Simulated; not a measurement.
**TiInSe3: a trial structure relaxed**

The task: take a trial cell of TiInSe3 to zero force and stress.

Program: an electronic-structure code. Level of theory: DFT PBE, scalar-relativistic, plane waves, PAW. These are calculated values, not measurements.

1 further run of the same task is left out (it didn't finish).

### 1 The starting structure

The structure is cubic, space group Pm-3m (No. 221). Conventional cell: a = 4.857 Å, b = 4.857 Å, c = 4.857 Å, α = 90.00°, β = 90.00°, γ = 90.00°. Around Ti (site symmetry m-3m) lie 12 Se at 3.43 Å. In (site symmetry m-3m) has 6 Se at 2.43 Å as nearest neighbours. Se (site symmetry 4/mmm) has 2 In at 2.43 Å and 4 Ti at 3.43 Å as nearest neighbours.

Coordinates:

```
Ti In Se
1.0
     4.85692    0.00000    0.00000
     0.00000    4.85692    0.00000
     0.00000    0.00000    4.85692
Ti In Se
1 1 3
Direct
  0.50000 0.50000 0.50000
  0.00000 0.00000 0.00000
  0.00000 0.50000 0.00000
  0.00000 0.00000 0.50000
  0.50000 0.00000 0.00000
```

A structure generator made this guess: species swapped into a database cell of SrHfO3 (Pm-3m, No. 221), with Ti on the Sr sites, In on the Hf sites and Se on the O sites. The dimensions are guesses.

### 2 A first look at the guess

File input.yaml:

```yaml
crystal:
  lattice:
    - [4.8569246, 0.0, 0.0]
    - [0.0, 4.8569246, 0.0]
    - [0.0, 0.0, 4.8569246]
  atoms:
    - { symbol: Ti, position: [0.5, 0.5, 0.5], spin: 1.0 }
    - { symbol: In, position: [0.0, 0.0, 0.0] }
    - { symbol: Se, position: [0.0, 0.5, 0.0] }
    - { symbol: Se, position: [0.0, 0.0, 0.5] }
    - { symbol: Se, position: [0.5, 0.0, 0.0] }
basis:
  ecutwfc: 420
kpoints:
  mp_grid: { grid: [4, 4, 4] }
hamiltonian:
  xc: pbe
scf:
  occupations: { method: gaussian, width: 0.1 }
  lower_state_search: "off"
output:
  forces: true
  stress: true
  eigenvalues: true
  populations: true
magnetization:
  spin_polarized: true
```

Started as:

```bash
$ dft run input.yaml --threads 1 --pin off --max-ram 2560MiB --backend cpu --events-out ev --progress --plain --runs-dir out
```

Standard output, shortened:

```text
Warning: RAYON_NUM_THREADS=1 ignored (pool sized by the plan → 1); use --threads N
[...]
Pseudopotentials: kind: paw
Pseudopotential: Ti, paw, valence charge 12, recommended cutoff 420 eV (normal), Ti.paw
Pseudopotential: In, paw, valence charge 13, recommended cutoff 420 eV (normal), In.paw
Pseudopotential: Se, paw, valence charge 16, recommended cutoff 420 eV (normal), Se.paw
Functional definition: PBE
[...]
Crystal: 5 atoms, lattice volume = 114.573 Å³
Basis set: ecut = 420 eV, 2205 PW (Γ), exchange–correlation on 72×72×72 points (8 copies of the dense FFT grid, shifted against one another)
Bands: 45, of which v1, the nominal top of the filled ones, is band 37 counted from 1 (36 counted from 0)
Symmetry: 48 space group operations
Space group: Pm-3m (ITA 221), of the structure as read, at distance tolerance 4.9e-5 Å
Magnetic group: BNS 221.92 (UNI 1594), of the structure as read, at distance tolerance 4.9e-5 Å
k-points: 10 of 64
[...]
Starting moments: Σ|m| = 1 μB on 1 of 5 sites
[...]
SCF iter   1: F=—  HF=-24502.012218 eV  |F-HF|=—  |Δ(HF+E_count)|=         —  Δρ=5.81e-2 (↑5.81e-2 ↓1.69e-2)  dr2=9.53e0  dr2_m=6.76e-1  M=1.833 μB ∫|m|=2.569 μB  β_m=1.00  ethr=3.10e-3  ⟨swp⟩=6.3  Hψ=3403  notcnv=0
[...]
spin=Collinear: Kerker preconditioning applied to the charge; magnetization (m = ρ↑ − ρ↓) channel mixes plain (no charge-response kernel on spin).
[...]
SCF converged after 17 iterations
Magnetization: 1.4834 μB (37.2417 up, 35.7583 down)
Absolute magnetization: 2.5057 μB (∫|ρ↑−ρ↓|, with the PAW one-centre terms)
Spin contamination: 0.2683 ħ² per cell (⟨S²⟩ above its minimum at these occupations)
Per-site moments (μB) at R_I (Å): [(1.7675733489147905, 1.416675282153351), (0.009805911722318393, 1.00174069875), (-0.11241623751946726, 1.00174069875), (-0.11241623751946722, 1.00174069875), (-0.1124162375194672, 1.00174069875)]
Free energy (F): -24501.610107 eV
[...]
E sigma→0 (E₀):  -24501.599561 eV
Entropy (-TS):   -0.021092 eV (-4.218 meV/atom)
Fermi energy:    9.900364 eV
[...]
--- Forces (eV/Å), atoms counted from 1 ---
  atom   1  Ti     0.00000000    -0.00000000     0.00000000
  atom   2  In    -0.00000000     0.00000000     0.00000000
  atom   3  Se    -0.00000000     0.00000000    -0.00000000
  atom   4  Se    -0.00000000     0.00000000    -0.00000000
  atom   5  Se    -0.00000000     0.00000000    -0.00000000
[...]
--- Stress (GPa, compression-positive) ---
       15.367370       0.000000       0.000000
        0.000000      15.367370       0.000000
        0.000000       0.000000      15.367370
  P = ⅓ Tr σ = 15.3674 GPa (153.674 kbar)
--- Band table (eV; the first three rows and the last of 20) ---
[...]
--- Löwdin populations: 5 sites ---
  site symbol       q [e]    m [muB]
     0     Ti     11.0139     2.0150
     1     In     12.7037     0.0366
     2     Se     16.3332    -0.1971
     3     Se     16.3332    -0.1971
     4     Se     16.3332    -0.1971
  spilling = 0.003877 (of n_electrons = 73.000000)
```

Wall time 6.7 s (1 thread of Intel Xeon 6975P-C (Granite Rapids), shared host); peak memory 0.47 GiB.

By site:

```
atom  moment in the atom's sphere (μB)  Löwdin electrons
 Ti1                              1.77             11.01
 In2                              0.01             12.70
 Se3                             -0.11             16.33
 Se4                             -0.11             16.33
 Se5                             -0.11             16.33
```

The Löwdin counts miss 0.28 of the 73 electrons, which the atomic orbitals do not span, so they are no charges.

From the probe: pressure 15.4 GPa, largest force 0.00 eV/Å, gap on this mesh none (metal). A guess like this is first relaxed loosely on the coarse mesh.

### 3 Rough relaxation on the coarse mesh

Edit input.yaml of step 2 so:

```diff
@@ -27 +27,6 @@
   spin_polarized: true
+relax:
+  adjacent_minimum: "off"
+  f_tol: 0.04
+  max_steps: 70
+  cell: { stress_tol: 0.4 }
```

Started as:

```bash
$ dft run input.yaml --threads 1 --pin off --max-ram 2560MiB --backend cpu --events-out ev --progress --plain --runs-dir out
```

Standard output:

```text
Warning: RAYON_NUM_THREADS=1 ignored (pool sized by the plan → 1); use --threads N
Engine: dft, x86_64-unknown-linux-gnu
[... 5 set-up lines as earlier in the session ...]
  parameter kappa = 0.804
  parameter beta = 0.06672455060314922
  exchange = pbe_x(kappa = kappa, mu = beta*pi^2/3)
  correlation = pbe_c(beta = beta)
Crystal: 5 atoms, lattice volume = 114.573 Å³
Basis set: ecut = 420 eV, 2205 PW (Γ), exchange–correlation on 72×72×72 points (8 copies of the dense FFT grid, shifted against one another)
Bands: 45, of which v1, the nominal top of the filled ones, is band 37 counted from 1 (36 counted from 0)
[... 2 set-up lines as earlier in the session ...]
Magnetic group: BNS 221.92 (UNI 1594), of the structure as read, at distance tolerance 4.9e-5 Å
k-points: 10 of 64
Non-local potential: Ti, projectors of the file, l = 0: 3, l = 1: 2, l = 2: 3, l = 3: 1
Non-local potential: In, projectors of the file, l = 0: 2, l = 1: 2, l = 2: 2, l = 3: 2
Non-local potential: Se, projectors of the file, l = 0: 2, l = 1: 2, l = 2: 3, l = 3: 1
PAW form: soft (Blöchl's): semilocal exchange-correlation on the pseudo side does not see the compensation charge
PAW one-centre angular grid: Ti, 590 points (default); XC on 64 Gauss nodes
PAW one-centre angular grid: In, 590 points (default); XC on 64 Gauss nodes
PAW one-centre angular grid: Se, 590 points (default); XC on 64 Gauss nodes
Initial density: superposition of atomic densities (chi_scale 0.1, normalization cell, long waves kept (reshape's long-wave potential 0.00 eV rms))
Starting moments: Σ|m| = 1 μB on 1 of 5 sites
Initial wavefunctions: pseudopotential atomic-orbital guess
Functional: x = pbe(κ = 0.804, μ = 0.2195149727645171), c = pbe(β = 0.06672455060314922)
SCF iter   1: F=—  HF=-24502.012218 eV  |F-HF|=—  |Δ(HF+E_count)|=         —  Δρ=5.81e-2 (↑5.81e-2 ↓1.69e-2)  dr2=9.53e0  dr2_m=6.76e-1  M=1.833 μB ∫|m|=2.569 μB  β_m=1.00  ethr=3.10e-3  ⟨swp⟩=6.3  Hψ=3403  notcnv=0
preconditioner: auto → Kerker (q_TF=auto, 2.531 Å⁻¹)  [metal: Δε(μ)=0.032 eV  Ē_g=9.948 eV  σ=0.100 eV  W_gap=0.17  n_scr=26 (ndim 8)  ℏωp=20.5 eV  f_vac=0.000  D(μ)=5.26/eV (n_scr^D=32)]
spin=Collinear: Kerker preconditioning applied to the charge; magnetization (m = ρ↑ − ρ↓) channel mixes plain (no charge-response kernel on spin).
SCF iter   2: F=—  HF=-24501.776447 eV  |F-HF|=—  |Δ(HF+E_count)|=   2.36e-1  Δρ=4.64e-2 (↑4.64e-2 ↓1.60e-2)  dr2=4.70e0  dr2_m=5.83e-1  M=0.832 μB ∫|m|=1.615 μB  β_m=0.30  ethr=3.10e-3  ⟨swp⟩=3.0  Hψ=1736  notcnv=0  defer=40
SCF iter   3: F=—  HF=-24501.576717 eV  |F-HF|=—  |Δ(HF+E_count)|=   2.00e-1  Δρ=1.10e-2 (↑1.10e-2 ↓1.02e-2)  dr2=3.05e-1  dr2_m=6.42e-3  M=1.573 μB ∫|m|=2.426 μB  β_m=1.00  ethr=3.10e-3  ⟨swp⟩=2.0  Hψ=1097  notcnv=0  defer=34
SCF iter   4: F=—  HF=-24501.577531 eV  |F-HF|=—  |Δ(HF+E_count)|=   8.14e-4  Δρ=1.40e-2 (↑1.40e-2 ↓3.60e-3)  dr2=5.78e-1  dr2_m=5.17e-2  M=1.236 μB ∫|m|=2.184 μB  β_m=0.30  ethr=4.18e-4  ⟨swp⟩=2.6  Hψ=1457  notcnv=0  defer=34
SCF iter   5: F=—  HF=-24501.571819 eV  |F-HF|=—  |Δ(HF+E_count)|=   5.71e-3  Δρ=2.68e-3 (↑2.68e-3 ↓1.37e-3)  dr2=4.20e-3  dr2_m=2.47e-3  M=1.493 μB ∫|m|=2.462 μB  β_m=1.00  ethr=4.18e-4  ⟨swp⟩=2.0  Hψ=1004  notcnv=0  defer=34
SCF iter   6: F=—  HF=-24501.584048 eV  |F-HF|=—  |Δ(HF+E_count)|=   1.22e-2  Δρ=1.71e-3 (↑1.71e-3 ↓6.33e-4)  dr2=3.60e-3  dr2_m=6.80e-4  M=1.484 μB ∫|m|=2.497 μB  β_m=1.00  ethr=5.75e-6  ⟨swp⟩=2.0  Hψ=1740  notcnv=0  defer=34
SCF iter   7: F=—  HF=-24501.593644 eV  |F-HF|=—  |Δ(HF+E_count)|=   9.60e-3  Δρ=2.32e-3 (↑2.32e-3 ↓6.96e-4)  dr2=5.89e-3  dr2_m=1.72e-3  M=1.528 μB ∫|m|=2.552 μB  β_m=1.00  ethr=4.94e-6  ⟨swp⟩=2.0  Hψ=1249  notcnv=0  defer=34
SCF iter   8: F=—  HF=-24501.597725 eV  |F-HF|=—  |Δ(HF+E_count)|=   4.08e-3  Δρ=1.12e-3 (↑1.12e-3 ↓4.71e-4)  dr2=3.18e-3  dr2_m=3.76e-4  M=1.525 μB ∫|m|=2.566 μB  β_m=1.00  ethr=4.94e-6  ⟨swp⟩=2.1  Hψ=1298  notcnv=0  defer=34
SCF iter   9: F=—  HF=-24501.601851 eV  |F-HF|=—  |Δ(HF+E_count)|=   4.13e-3  Δρ=1.05e-3 (↑1.05e-3 ↓3.52e-4)  dr2=5.60e-4  dr2_m=3.13e-4  M=1.500 μB ∫|m|=2.550 μB  β_m=0.30  ethr=4.36e-6  ⟨swp⟩=1.8  Hψ=901  notcnv=0  defer=34
Mixer restart at iter 9: flushing history
spin-set hold released at iteration 9 (site moments contracting): the magnetisation degrees of freedom join the quasi-Newton model from the next iteration; the mixer history was flushed
SCF iter  10: F=—  HF=-24501.604661 eV  |F-HF|=—  |Δ(HF+E_count)|=   2.81e-3  Δρ=1.08e-3 (↑1.08e-3 ↓2.25e-4)  dr2=6.91e-4  dr2_m=2.62e-4  M=1.509 μB ∫|m|=2.558 μB  β_m=0.65  ethr=7.67e-7  ⟨swp⟩=1.5  Hψ=888  notcnv=0  defer=34
SCF iter  11: F=—  HF=-24501.607915 eV  |F-HF|=—  |Δ(HF+E_count)|=   3.25e-3  Δρ=1.37e-3 (↑1.37e-3 ↓2.58e-4)  dr2=2.38e-3  dr2_m=4.64e-4  M=1.486 μB ∫|m|=2.538 μB  β_m=0.82  ethr=7.67e-7  ⟨swp⟩=2.0  Hψ=1552  notcnv=0  defer=34
SCF iter  12: F=—  HF=-24501.609837 eV  |F-HF|=—  |Δ(HF+E_count)|=   1.92e-3  Δρ=7.07e-4 (↑7.07e-4 ↓1.37e-4)  dr2=6.40e-4  dr2_m=1.31e-4  M=1.484 μB ∫|m|=2.536 μB  β_m=0.91  ethr=7.67e-7  ⟨swp⟩=2.0  Hψ=1603  notcnv=0  defer=36
SCF iter  13: F=—  HF=-24501.610194 eV  |F-HF|=—  |Δ(HF+E_count)|=   3.57e-4  Δρ=5.17e-4 (↑5.17e-4 ↓1.01e-4)  dr2=8.31e-4  dr2_m=6.72e-5  M=1.474 μB ∫|m|=2.525 μB  β_m=0.84  ethr=7.67e-7  ⟨swp⟩=2.0  Hψ=1590  notcnv=0  defer=36
SCF iter  14: F=—  HF=-24501.610155 eV  |F-HF|=—  |Δ(HF+E_count)|=   3.93e-5  Δρ=1.32e-4 (↑1.32e-4 ↓2.77e-5)  dr2=5.41e-5  dr2_m=4.96e-6  M=1.480 μB ∫|m|=2.528 μB  β_m=0.77  ethr=7.67e-7  ⟨swp⟩=1.0  Hψ=864  notcnv=0  defer=36
SCF iter  15: F=—  HF=-24501.610107 eV  |F-HF|=—  |Δ(HF+E_count)|=   4.78e-5  Δρ=1.76e-5 (↑1.76e-5 ↓1.15e-5)  dr2=7.47e-7  dr2_m=9.67e-8  M=1.483 μB ∫|m|=2.530 μB  β_m=0.83  ethr=7.42e-8  ⟨swp⟩=1.1  Hψ=890  notcnv=0  defer=36
SCF iter  16: F=—  HF=-24501.610107 eV  |F-HF|=—  |Δ(HF+E_count)|=   3.42e-7  Δρ=1.46e-5 (↑1.46e-5 ↓6.46e-6)  dr2=3.67e-7  dr2_m=7.95e-8  M=1.483 μB ∫|m|=2.530 μB  β_m=0.92  ethr=1.02e-9  ⟨swp⟩=2.0  Hψ=1592  notcnv=0  defer=36
SCF iter  17: F=-24501.610107 eV  HF=-24501.610107 eV  |F-HF|=4.30e-9  |Δ(HF+E_count)|=   2.58e-8  Δρ=1.65e-6 (↑1.26e-6 ↓1.65e-6)  dr2=4.47e-9  dr2_m=1.16e-9  M=1.483 μB ∫|m|=2.530 μB  ethr=1.37e-10  ⟨swp⟩=7.5  Hψ=3534  notcnv=0
SCF 1 converged in 17 iterations: F = -24501.610107 eV  dr2 = 4.47e-9
relax step   1: F+E_penalty+E_count = -24501.61010741 eV  Δ(F+E_penalty+E_count) = +0.000e0 eV  max|allowed force component| = 6.133e-29 eV/Å  Δτ_max = 0.0000 Å  P = +15.367 GPa  Ω = 114.573 Å³  (17 SCF iters, dr2 threshold 1.00e-7 eV, accepted)
[... 27 lines left out ...]
relax step   2: F+E_penalty+E_count = -24502.57484884 eV  Δ(F+E_penalty+E_count) = -9.647e-1 eV  max|allowed force component| = 8.299e-30 eV/Å  Δτ_max = 0.0000 Å  P = +3.587 GPa  Ω = 132.160 Å³  energy of the carried Pulay correction = -3.793e-3 eV  (13 SCF iters, dr2 threshold 5.00e-7 eV, accepted)
[... 16 lines left out ...]
relax step   3: F+E_penalty+E_count = -24502.66165161 eV  Δ(F+E_penalty+E_count) = -8.680e-2 eV  max|allowed force component| = 8.651e-30 eV/Å  Δτ_max = 0.0000 Å  P = +0.885 GPa  Ω = 138.628 Å³  energy of the carried Pulay correction = -5.057e-3 eV  (8 SCF iters, dr2 threshold 5.00e-7 eV, accepted)
[... 16 lines left out ...]
relax step   4: F+E_penalty+E_count = -24502.66767135 eV  Δ(F+E_penalty+E_count) = -6.020e-3 eV  max|allowed force component| = 1.094e-29 eV/Å  Δτ_max = 0.0000 Å  P = -0.160 GPa  Ω = 141.616 Å³  energy of the carried Pulay correction = -5.619e-3 eV  (8 SCF iters, dr2 threshold 5.00e-7 eV, accepted)
[... 17 lines left out ...]
relax step   5: F+E_penalty+E_count = -24502.67397661 eV  Δ(F+E_penalty+E_count) = -6.305e-3 eV  max|allowed force component| = 3.313e-30 eV/Å  Δτ_max = 0.0000 Å  P = -0.112 GPa  Ω = 141.616 Å³  stress off target by 1.12e-1 GPa  SCF on the basis re-selected at this cell (its energy is not comparable with the rows above)  (12 SCF iters)
basis re-selected at this cell: Δ(F+E_penalty+E_count) = -6.305e-3 eV, ΔP = +0.048 GPa vs the last step (what re-selecting the basis moved, of the pressure what is left beyond the Pulay correction that the steps carried, after the strain that the cell walked since its last selection, with what the two solves' SCF thresholds leave and, on support functions, any second-order correction that the steps lacked; it is no measure of the basis error at this ecutwfc). This SCF's stress stands 1.12e-1 GPa from its target on what of the cell is left free (relax.cell.stress_tol is 4.00e-1 GPa) and its largest allowed force component is 3.31e-30 eV/Å (relax.f_tol is 4.00e-2 eV/Å): within both
SCF converged after 12 iterations
Magnetization: 1.3451 μB (37.1726 up, 35.8274 down)
Absolute magnetization: 2.8134 μB (∫|ρ↑−ρ↓|, with the PAW one-centre terms)
Spin contamination: 0.4299 ħ² per cell (⟨S²⟩ above its minimum at these occupations)
Per-site moments (μB) at R_I (Å): [(1.913275892223533, 1.5203591504004907), (0.012554737437784206, 1.075056265087205), (-0.16741323343921724, 1.075056265087205), (-0.16741323343921746, 1.075056265087205), (-0.1674132334392176, 1.075056265087205)]
Free energy (F): -24502.673977 eV
Harris-Foulkes:  -24502.673977 eV  (|F-HF|=1.04e-9)
Internal energy: -24502.662222 eV  (E = F + TS)
E sigma→0 (E₀):  -24502.668099 eV
Entropy (-TS):   -0.011755 eV (-2.351 meV/atom)
Fermi energy:    6.859210 eV
--- Per-component energies (eV) ---
  E_band       = -1482.268234
  E_kinetic    = 864.887376
  E_local      = -10373.447402  (includes V_loc(G=0)·N_el)
  E_nonlocal   = -1404.015611
  E_hartree    = 4881.295615
  E_xc         = -620.261548
  E_vxc        = -508.938096  (∫ρ·V_xc dr)
  E_paw        = -10940.717813  (= ΣΔE_a)
  E_vpaw       = 176.656210  (= ΣTr[D̂ρ^β])
  E_aug_tail   = -0.001622  (compensation charges beyond the density's cutoff)
  E_ewald      = -6910.401217
  E_smearing   = -0.011755  (= −TS)
  E_closure    = -0.000000  (closes the sum)
  Σ components = -24502.673977   (vs F -24502.673977, Δ=0.00e0)
--- Forces (eV/Å), atoms counted from 1 ---
  atom   1  Ti     0.00000000    -0.00000000    -0.00000000
  atom   2  In     0.00000000    -0.00000000    -0.00000000
  atom   3  Se    -0.00000000     0.00000000     0.00000000
  atom   4  Se    -0.00000000     0.00000000     0.00000000
  atom   5  Se     0.00000000    -0.00000000    -0.00000000
  max |Σ_I F_I| component: 4.47e-30 eV/Å
--- Stress (GPa, compression-positive) ---
       -0.112415      -0.000000       0.000000
       -0.000000      -0.112415       0.000000
        0.000000       0.000000      -0.112415
  P = ⅓ Tr σ = -0.1124 GPa (-1.124 kbar)
--- Band table (eV; the first three rows and the last of 20) ---
  k-point 0 ↑: bands = ["-51.4901", "-40.1004", "-40.0998", "-40.0998", "-40.0774", "-40.0774", "-40.0774", "-40.0760", "-40.0760", "-40.0760", "-40.0324", "-40.0324", "-40.0324", "-40.0321", "-40.0321", "-40.0315", "-27.7528", "-27.7528", "-27.7528", "-7.9351", "-7.9351", "-7.4175", "-7.4175", "-7.4175", "-6.4132", "-4.0209", "-4.0209", "2.5533", "2.5533", "2.5533", "5.2452", "6.1664", "6.1664", "6.1664", "6.3243", "6.3243", "6.3243", "6.3553", "6.3553", "7.0191", "7.0191", "7.0191", "7.3000", "12.9316", "12.9316"]
[... 3 lines left out ...]
--- Relaxed structure (4 steps of the walk, 4 accepted, 1 SCFs on fresh bases) ---
  F+E_penalty+E_count = -24502.67397661 eV   max|allowed force component| = 3.313e-30 eV/Å   (the final SCF, on the basis selected at the relaxed cell)
  cell:  # Å, volume = 141.6158 Å³
    - [5.212394012544025, 1.380249793477519e-33, -8.987673073807101e-34]
    - [1.380249793477519e-33, 5.212394012544025, -2.5679065925163143e-34]
    - [-3.851859888774472e-34, -2.5679065925163143e-34, 5.212394012544025]
  atoms:
    - { symbol: Ti, position: [0.5, 0.5, 0.5] }
    - { symbol: In, position: [-8.132020452368167e-37, -4.7294798319140744e-36, 4.130550071623982e-37] }
    - { symbol: Se, position: [1.1113761286261768e-35, 0.5, 1.1359012696641577e-36] }
    - { symbol: Se, position: [1.6896531386432663e-35, -2.0446222854254012e-36, 0.5] }
    - { symbol: Se, position: [0.5, -4.522952328361597e-36, 1.1359012696645453e-36] }
--- Löwdin populations: 5 sites ---
  site symbol       q [e]    m [muB]
     0     Ti     10.9195     2.0973
     1     In     12.7112     0.0364
     2     Se     16.3814    -0.2688
     3     Se     16.3814    -0.2688
     4     Se     16.3814    -0.2688
  spilling = 0.003085 (of n_electrons = 73.000000)
```

Wall time 31 s (1 thread of Intel Xeon 6975P-C (Granite Rapids), shared host); peak memory 0.52 GiB.

Relaxation path:

```
step  E - E(step 1) (eV/cell)  largest force component (eV/Å)  pressure (GPa)  volume (Å³)
   1                   0.0000                          0.0000           15.37       114.57
   2                  -0.9647                          0.0000            3.59       132.16
   3                  -1.0515                          0.0000            0.88       138.63
   4                  -1.0576                          0.0000           -0.16       141.62
   5                  -1.0639                          0.0000           -0.11       141.62
```

Step 1 is the start. Step 5 repeats the geometry before it on a plane-wave basis chosen anew for that cell, so its energy need not be comparable with the rows above.

|  | before | after | change |
| --- | --- | --- | --- |
| a (Å) | 4.857 | 5.212 | +7.3 % |
| b (Å) | 4.857 | 5.212 | +7.3 % |
| c (Å) | 4.857 | 5.212 | +7.3 % |
| volume (Å³/atom) | 22.91 | 28.32 | +23.6 % |
| shortest distance (Å) | 2.428 | 2.606 | +7.3 % |
| space group (0.01 Å) | Pm-3m | Pm-3m | same |

The run keeps the 48 symmetry operations of the start, so it could not have lowered the symmetry.

By site:

```
atom  moment in the atom's sphere (μB)  Löwdin electrons
 Ti1                              1.91             10.92
 In2                              0.01             12.71
 Se3                             -0.17             16.38
 Se4                             -0.17             16.38
 Se5                             -0.17             16.38
```

The Löwdin counts miss 0.23 of the 73 electrons, which the atomic orbitals do not span, so they are no charges.

(Continued in part 2 of 2.)
